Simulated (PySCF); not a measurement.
# C4H8OSi: the cost of one run

The runs use PySCF 2.14.0, with density-fitted response routines of our own; the level of theory stands in each step. All values are computed, except where a source is named. Atoms are numbered from 0 throughout.

## Step 1: Starting geometry

14 atoms, charge 0, multiplicity 1; geometry from: GFN2-xTB. The atoms were then displaced at random by about 0.01 Å, so the start is not that level's minimum.

Bonds of the start (Å): O0–C1 1.19, C1–C2 1.51, C2–C3 1.50, C3–C4 1.56, C4–Si5 1.91, C4–C1 1.50, C2–H6 1.12, C2–H7 1.10, C3–H8 1.08, C3–H9 1.09, C4–H10 1.11, Si5–H11 1.46, Si5–H12 1.48, Si5–H13 1.45.

## Step 2: Relaxing the molecule at PBE0-D3(BJ)/def2-SVP

The job: settings as JSON, then the geometry in Å.

```
{"job": {"xc": "PBE0", "basis": "def2-SVP", "d3": "d3bj", "grid": 1, "shake": 0.01, "kind": "geom"}, "charge": 0, "multiplicity": 1}
O      0.587160     1.688370     1.484880
C      0.595840     0.764190     0.740940
C      1.630070     0.214550    -0.209920
C      0.774580    -1.000590    -0.431270
C     -0.367150    -0.332900     0.397930
Si    -1.867260     0.338170    -0.576050
H      2.627140     0.020680     0.258820
H      1.819280     0.847560    -1.084500
H      0.483890    -1.197930    -1.447300
H      1.126010    -1.918770     0.030110
H     -0.727550    -0.888650     1.282820
H     -2.657530     1.183930     0.307470
H     -2.653580    -0.818370    -1.046250
H     -1.378050     1.084680    -1.720390
```

Command:

```bash
$ OMP_NUM_THREADS=1 python probes_run.py task.json out
```

One launch serves the whole session: the jobs run in the order shown.

**Question.** How long does this first job take on 1 thread of Arm Neoverse V2, shared host, and how much memory does it need?

About 24 s, with a peak of 0.51 GiB.
